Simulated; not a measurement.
# H₂ on a two-dimensional sheet of CdTe of the honeycomb type: a line through a two-coordinate scan, part 2 of 2

Aim: follow the energy of H₂ on a two-dimensional sheet of CdTe of the honeycomb type (2 atoms of substrate and one adsorbate in a 1 × 1 cell) along one coordinate, height of the H2 axis above the plane of Cd1, with the other held at distance H3-H4 = 0.750 Å.

DFT PBE+D3(BJ), scalar-relativistic, plane waves, PAW.

## (7) Grid point (0.750 Å, 2.05 Å)

Contents of input.yaml:

```yaml
crystal:
  lattice:
    - [4.6795477151, 0.0, 0.0]
    - [-2.3397738575, 4.0526071995, 0.0]
    - [0.0, 0.0, 18.5299487853]
  atoms:
    - { symbol: Cd, position: [0.3333333333, 0.6666666667, 0.2444663414] }
    - { symbol: Te, position: [0.6666666667, 0.3333333333, 0.2158667596] }
    - { symbol: H, position: [-0.0462665121, 0.0462665121, 0.3550980557] }
    - { symbol: H, position: [0.0462665121, -0.0462665121, 0.3550980557] }
basis:
  ecutwfc: 420
kpoints:
  mp_grid: { grid: [6, 6, 1] }
hamiltonian:
  xc: pbe
  pseudopotentials: { kind: paw, paw: { folder: soft_1 } }
  dispersion: d3bj
scf:
  occupations: { method: gaussian, width: 0.05 }
output:
  forces: true
  eigenvalues: true
efield:
  axis: 3
  dipole_correction: true
  ramp_width: 0.04
```

Launch:

```console
$ dft run input.yaml --threads 1 --pin off --max-ram 3072MiB --backend cpu --events-out ev --progress --plain --runs-dir out
```

The program printed, cut to the lines that bear on the results:

```text
Warning: RAYON_NUM_THREADS=1 ignored (pool sized by the plan → 1); use --threads N
[...]
Pseudopotentials: kind: paw
Pseudopotential: Cd, paw, valence charge 20, recommended cutoff 420 eV (normal), <dir>
Pseudopotential: Te, paw, valence charge 16, recommended cutoff 420 eV (normal), <dir>
Pseudopotential: H, paw, valence charge 1, recommended cutoff 420 eV (normal), <dir>
Functional definition: PBE
[...]
Crystal: 4 atoms, lattice volume = 351.409 Å³
Basis set: ecut = 420 eV, 6823 PW (Γ), exchange–correlation on 64×64×250 points (8 copies of the dense FFT grid, shifted against one another)
Bands: 23, of which v1, the nominal top of the filled ones, is band 19 counted from 1 (18 counted from 0)
Symmetry: 2 space group operations
Space group: Cm (ITA 8), of the structure as read, at distance tolerance 7.1e-5 Å
k-points: 13 of 36 (time reversal used)
[...]
SCF iter   8: F=-15267.078178 eV  HF=-15267.078178 eV  |F-HF|=7.43e-8  |Δ(HF+E_count)|=   1.50e-6  Δρ=4.38e-6  dr2=6.56e-8  ethr=2.63e-10  p=0.082 e·Å  D=4.21e-2 V/Å  ΔV_dip=-0.78 eV  dr2_dipole=5.61e-11  V_vac-E_F(+/−)=4.33/5.11 eV  ⟨swp⟩=12.7  Hψ=1770  notcnv=0
[...]
SCF converged after 8 iterations
Free energy (F): -15267.078178 eV
[...]
E sigma→0 (E₀):  -15267.078178 eV
Fermi energy:    -2.150122 eV
Dipole field:    D = 0.042066 V/Å  (p = 0.081693 e·Å, saw-weighted, corrected)
Work function:   Φ+ = 4.3275 eV   Φ− = 5.1068 eV
Levels:          The Fermi level and band energies are counted from a zero that moves with the ramp; work functions are not
[...]
--- Forces (eV/Å), atoms counted from 1 ---
  atom   1  Cd     0.01414753    -0.00816808    -0.07921466
  atom   2  Te     0.02196822    -0.01268336    -0.04758784
  atom   3  H     -0.10257316     0.05922064     0.05923215
  atom   4  H      0.06645616    -0.03836848     0.06763123
[...]
--- Band table (eV; the first three rows and the last of 13) ---
[... band rows left out ...]
[...]
```

It took 11 s on 1 thread of Intel Xeon Platinum 8259CL at 2.50GHz (Skylake/Cascade Lake), shared host; peak memory 0.53 GiB.

Read from this run: gap on the mesh 1.35 eV; ionisation potential 5.00 eV (top face), 5.78 eV (bottom face); electron affinity 3.65 eV (top face), 4.43 eV (bottom face); dipole along +c 0.082 e·Å per cell.

## (8) The run at (0.750 Å, 2.60 Å)

input.yaml, as its differences from that of step 7:

```diff
@@ -8,4 +8,4 @@
     - { symbol: Te, position: [0.6666666667, 0.3333333333, 0.2158667596] }
-    - { symbol: H, position: [-0.0462665121, 0.0462665121, 0.3550980557] }
-    - { symbol: H, position: [0.0462665121, -0.0462665121, 0.3550980557] }
+    - { symbol: H, position: [-0.0462665121, 0.0462665121, 0.3847797351] }
+    - { symbol: H, position: [0.0462665121, -0.0462665121, 0.3847797351] }
 basis:
```

Launch:

```console
$ dft run input.yaml --threads 1 --pin off --max-ram 3072MiB --backend cpu --events-out ev --progress --plain --runs-dir out
```

The program printed, cut to the lines that bear on the results:

```text
[...]
SCF converged after 8 iterations
Free energy (F): -15267.112501 eV
[...]
E sigma→0 (E₀):  -15267.112501 eV
Fermi energy:    -2.154576 eV
Dipole field:    D = 0.040559 V/Å  (p = 0.078766 e·Å, saw-weighted, corrected)
Work function:   Φ+ = 4.3554 eV   Φ− = 5.1069 eV
Levels:          The Fermi level and band energies are counted from a zero that moves with the ramp; work functions are not
[...]
--- Forces (eV/Å), atoms counted from 1 ---
  atom   1  Cd     0.00672195    -0.00388092    -0.01173951
  atom   2  Te     0.01049744    -0.00606070    -0.00265220
  atom   3  H     -0.06808655     0.03930979     0.00500617
  atom   4  H      0.05086537    -0.02936714     0.00941689
[...]
--- Band table (eV; the first three rows and the last of 13) ---
  k-point 0: bands = ["-104.6959", "-65.7997", "-65.7278", "-65.7276", "-38.3337", "-38.3336", "-38.2277", "-38.2274", "-38.2006", "-13.1755", "-10.8310", "-10.8301", "-10.5663", "-10.5655", "-10.4004", "-8.3254", "-4.0301", "-2.8115", "-2.8101", "-1.4998", "1.8487", "2.2954", "2.4836"]
[...]
```

Wall time 11 s (1 thread of Intel Xeon Platinum 8259CL at 2.50GHz (Skylake/Cascade Lake), shared host); peak memory 0.54 GiB.

From the log: gap on the mesh 1.31 eV; ionisation potential 5.01 eV (top face), 5.76 eV (bottom face); electron affinity 3.70 eV (top face), 4.45 eV (bottom face); dipole along +c 0.079 e·Å per cell.

## (9) Grid point (0.750 Å, 3.00 Å)

input.yaml, as its differences from that of step 8:

```diff
@@ -8,4 +8,4 @@
     - { symbol: Te, position: [0.6666666667, 0.3333333333, 0.2158667596] }
-    - { symbol: H, position: [-0.0462665121, 0.0462665121, 0.3847797351] }
-    - { symbol: H, position: [0.0462665121, -0.0462665121, 0.3847797351] }
+    - { symbol: H, position: [-0.0462665121, 0.0462665121, 0.4063664111] }
+    - { symbol: H, position: [0.0462665121, -0.0462665121, 0.4063664111] }
 basis:
```

Launch:

```console
$ dft run input.yaml --threads 1 --pin off --max-ram 3072MiB --backend cpu --events-out ev --progress --plain --runs-dir out
```

The program printed, cut to the lines that bear on the results:

```text
Warning: RAYON_NUM_THREADS=1 ignored (pool sized by the plan → 1); use --threads N
[...]
Pseudopotentials: kind: paw
Pseudopotential: Cd, paw, valence charge 20, recommended cutoff 420 eV (normal), <dir>
Pseudopotential: Te, paw, valence charge 16, recommended cutoff 420 eV (normal), <dir>
Pseudopotential: H, paw, valence charge 1, recommended cutoff 420 eV (normal), <dir>
Functional definition: PBE
[...]
Crystal: 4 atoms, lattice volume = 351.409 Å³
Basis set: ecut = 420 eV, 6823 PW (Γ), exchange–correlation on 64×64×250 points (8 copies of the dense FFT grid, shifted against one another)
Bands: 23, of which v1, the nominal top of the filled ones, is band 19 counted from 1 (18 counted from 0)
Symmetry: 2 space group operations
Space group: Cm (ITA 8), of the structure as read, at distance tolerance 7.1e-5 Å
k-points: 13 of 36 (time reversal used)
[...]
SCF iter   8: F=-15267.110970 eV  HF=-15267.110970 eV  |F-HF|=6.46e-8  |Δ(HF+E_count)|=   9.06e-7  Δρ=3.93e-6  dr2=4.72e-8  ethr=2.63e-10  p=0.078 e·Å  D=3.99e-2 V/Å  ΔV_dip=-0.74 eV  dr2_dipole=5.94e-12  V_vac-E_F(+/−)=4.37/5.11 eV  ⟨swp⟩=12.5  Hψ=1823  notcnv=0
[...]
SCF converged after 8 iterations
Free energy (F): -15267.110970 eV
[...]
E sigma→0 (E₀):  -15267.110970 eV
Fermi energy:    -2.153201 eV
Dipole field:    D = 0.039926 V/Å  (p = 0.077537 e·Å, saw-weighted, corrected)
Work function:   Φ+ = 4.3670 eV   Φ− = 5.1069 eV
Levels:          The Fermi level and band energies are counted from a zero that moves with the ramp; work functions are not
[...]
--- Forces (eV/Å), atoms counted from 1 ---
  atom   1  Cd     0.00371485    -0.00214477     0.01037218
  atom   2  Te     0.00574281    -0.00331561     0.00640853
  atom   3  H     -0.05456228     0.03150155    -0.00965552
  atom   4  H      0.04510283    -0.02604013    -0.00711250
[...]
--- Band table (eV; the first three rows and the last of 13) ---
[... band rows left out ...]
[...]
```

Run time: 11 s. Hardware: 1 thread of Intel Xeon Platinum 8259CL at 2.50GHz (Skylake/Cascade Lake), shared host; peak memory 0.5 GiB.

Read from this run: gap on the mesh 1.30 eV; ionisation potential 5.02 eV (top face), 5.76 eV (bottom face); electron affinity 3.72 eV (top face), 4.46 eV (bottom face); dipole along +c 0.078 e·Å per cell.

## (10) A run with other settings

input.yaml, as its differences from that of step 9:

```diff
@@ -11,3 +11,3 @@
 basis:
-  ecutwfc: 420
+  ecutwfc: "400 K"
 kpoints:
@@ -20,2 +20,3 @@
   occupations: { method: gaussian, width: 0.05 }
+  max_iter: 75
 output:
```

Launch:

```console
$ dft run input.yaml --threads 1 --pin off --max-ram 3072MiB --backend cpu --events-out ev --progress --plain --runs-dir out
```

The program printed:

```text
Error: inconsistent input (basis.ecutwfc, kpoints): the smallest per-k basis holds n_pw = 0 plane waves (k-point 1, counted from 0 among those solved) but the deck needs at least 20 band(s) per channel, and no run solves more bands than the smallest per-k basis has plane waves; raise basis.ecutwfc until the smallest per-k basis, which caps the automatic band count, holds at least 20 plane waves
```

It took 0.13 s on 1 thread of Intel Xeon Platinum 8259CL at 2.50GHz (Skylake/Cascade Lake), shared host; peak memory 0.077 GiB.

## (11) Diagnosis

The program refused the input before any cycle. The line that matters: «inconsistent input (basis.ecutwfc, kpoints): the smallest per-k basis holds n_pw = 0 plane waves (k-point 1, counted from 0 among those solved) but the deck needs at least 20 band(s) per channel ...»

Look at the input: basis.ecutwfc is 400 K. The trouble is the unit typed with the number. At this value the smallest basis holds 0 plane waves, fewer than the 20 bands to be solved.

Fix: set basis.ecutwfc to 420.

## (12) Grid point (0.750 Å, 3.60 Å)

input.yaml, as its differences from that of step 9:

```diff
@@ -8,4 +8,4 @@
     - { symbol: Te, position: [0.6666666667, 0.3333333333, 0.2158667596] }
-    - { symbol: H, position: [-0.0462665121, 0.0462665121, 0.4063664111] }
-    - { symbol: H, position: [0.0462665121, -0.0462665121, 0.4063664111] }
+    - { symbol: H, position: [-0.0462665121, 0.0462665121, 0.438746425] }
+    - { symbol: H, position: [0.0462665121, -0.0462665121, 0.438746425] }
 basis:
```

Launch:

```console
$ dft run input.yaml --threads 1 --pin off --max-ram 3072MiB --backend cpu --events-out ev --progress --plain --runs-dir out
```

The program printed:

```text
[... 36 lines left out ...]
SCF 1 converged in 8 iterations: F = -15267.096996 eV  dr2 = 5.06e-8
SCF converged after 8 iterations
Free energy (F): -15267.096996 eV
Harris-Foulkes:  -15267.096996 eV  (|F-HF|=8.01e-8)
Internal energy: -15267.096996 eV  (E = F + TS)
E sigma→0 (E₀):  -15267.096996 eV
Fermi energy:    -2.146270 eV
Dipole field:    D = 0.039537 V/Å  (p = 0.076781 e·Å, saw-weighted, corrected)
Work function:   Φ+ = 4.3750 eV   Φ− = 5.1077 eV
Levels:          The Fermi level and band energies are counted from a zero that moves with the ramp; work functions are not
--- Per-component energies (eV) ---
  E_band       = -1159.699586
  E_kinetic    = 638.459639
  E_local      = -20726.366857  (includes V_loc(G=0)·N_el)
  E_nonlocal   = 187.544292
  E_hartree    = 10007.299420
  E_xc         = -295.261619
  E_vxc        = -318.750563  (∫ρ·V_xc dr)
  E_paw        = -8773.195294  (= ΣΔE_a)
  E_vpaw       = -957.546780  (= ΣTr[D̂ρ^β])
  E_aug_tail   = -0.001549  (compensation charges beyond the density's cutoff)
  E_efield     = 0.001518  (sawtooth field / dipole correction)
  E_vefield    = 2.359841  (∫n·V_field dr)
  E_ewald      = 3694.760378
  E_disp       = -0.336923  (pairwise vdW)
  E_smearing   = -0.000000  (= −TS)
  E_closure    = -0.000000  (closes the sum)
  Σ components = -15267.096996   (vs F -15267.096996, Δ=0.00e0)
--- Forces (eV/Å), atoms counted from 1 ---
  atom   1  Cd     0.00152378    -0.00087975     0.01942294
  atom   2  Te     0.00218875    -0.00126368     0.00575400
  atom   3  H     -0.04415988     0.02549572    -0.01311062
  atom   4  H      0.04044633    -0.02335170    -0.01206516
  max |Σ_I F_I| component: 1.16e-6 eV/Å
--- Band table (eV; the first three rows and the last of 13) ---
  k-point 0: bands = ["-104.6729", "-65.7759", "-65.7050", "-65.7049", "-38.3200", "-38.3199", "-38.2156", "-38.2155", "-38.1893", "-13.1559", "-10.8080", "-10.8078", "-10.5419", "-10.5417", "-10.3736", "-8.2451", "-4.1262", "-2.7922", "-2.7918", "-1.5019", "1.6846", "1.9960", "2.5309"]
  k-point 1: bands = ["-104.6729", "-65.7759", "-65.7050", "-65.7049", "-38.3201", "-38.3199", "-38.2157", "-38.2156", "-38.1892", "-13.0847", "-10.7776", "-10.7733", "-10.5541", "-10.5422", "-10.3341", "-8.2214", "-4.4604", "-3.6627", "-3.1140", "-0.4015", "1.6261", "2.1479", "2.3521"]
  k-point 2: bands = ["-104.6729", "-65.7759", "-65.7050", "-65.7049", "-38.3203", "-38.3198", "-38.2157", "-38.2156", "-38.1890", "-12.9447", "-10.7165", "-10.6877", "-10.5728", "-10.5411", "-10.2121", "-8.1736", "-5.8413", "-3.6451", "-3.3894", "-0.1002", "1.1055", "2.3081", "3.0442"]
  k-point 12: bands = ["-104.6729", "-65.7759", "-65.7050", "-65.7050", "-38.3204", "-38.3198", "-38.2157", "-38.2156", "-38.1889", "-12.8769", "-10.6864", "-10.6470", "-10.5748", "-10.5389", "-10.1041", "-8.1364", "-6.4720", "-3.8747", "-3.1453", "-0.2661", "0.7578", "1.7907", "4.0488"]
```

Run time: 11 s. Hardware: 1 thread of Intel Xeon Platinum 8259CL at 2.50GHz (Skylake/Cascade Lake), shared host; peak memory 0.53 GiB.

This gives gap on the mesh 1.29 eV; ionisation potential 5.02 eV (top face), 5.75 eV (bottom face); electron affinity 3.73 eV (top face), 4.46 eV (bottom face); dipole along +c 0.077 e·Å per cell.

## (13) Results

What follows sums up all 2 parts.

```
height of the H2 axis above the plane of Cd1 (Å)  step  energy (eV)  slope (eV per Å)  band gap on the k-mesh (eV)  dipole moment (e·Å)
                                            0.45     3         0.71             −0.58                         1.92                0.092
                                            0.77     4         0.52             −0.61                         1.77                0.093
                                            1.09     –         0.34             −0.52                         1.61                0.091
                                            1.41     5         0.19             −0.38                         1.48                0.088
                                            1.73     6         0.09             −0.24                         1.40                0.084
                                            2.05     7        0.034             −0.13                         1.35                0.082
                                            2.60     8         0.00             −0.01                         1.31                0.079
                                            3.00     9       0.0015              0.02                         1.30                0.077
                                            3.60    12        0.016              0.03                         1.29                0.077
```

Energies count from the lowest point of the line. Rows without a step come from runs not printed here or follow by symmetry. Slopes come from the forces (and the stress, where the cell changes), not from differences of energies.

```tsv
run	outcome
step 10, run with ecutwfc 400 K (against step 9)	refused
```

In words: The lowest point computed on the line is at 2.60 Å. Energies and slopes round the minimum, fitted together, put the minimum at 2.739 Å, with a curvature of about 0.089 eV per Å². The highest point computed, at 0.45 Å, lies 0.71 eV above the lowest. This is one cut through a surface in two coordinates; it holds the lowest point sampled, which need not be a minimum. The runs have no spin polarisation; an open-shell atom or a torn bond's fragment regains its moment more than about 2.3 Å from its partners, so points where that holds lie too high, by up to some tenths of an eV; an intact closed-shell molecule is not affected. Spin-orbit coupling is left out, which matters for the bands of Te.

The gaps are Kohn-Sham values of a semilocal functional, not quasiparticle or optical gaps. Such gaps usually fall short of the measured ones; spin-orbit coupling, left out here, narrows gaps with Te, so the two errors partly cancel.
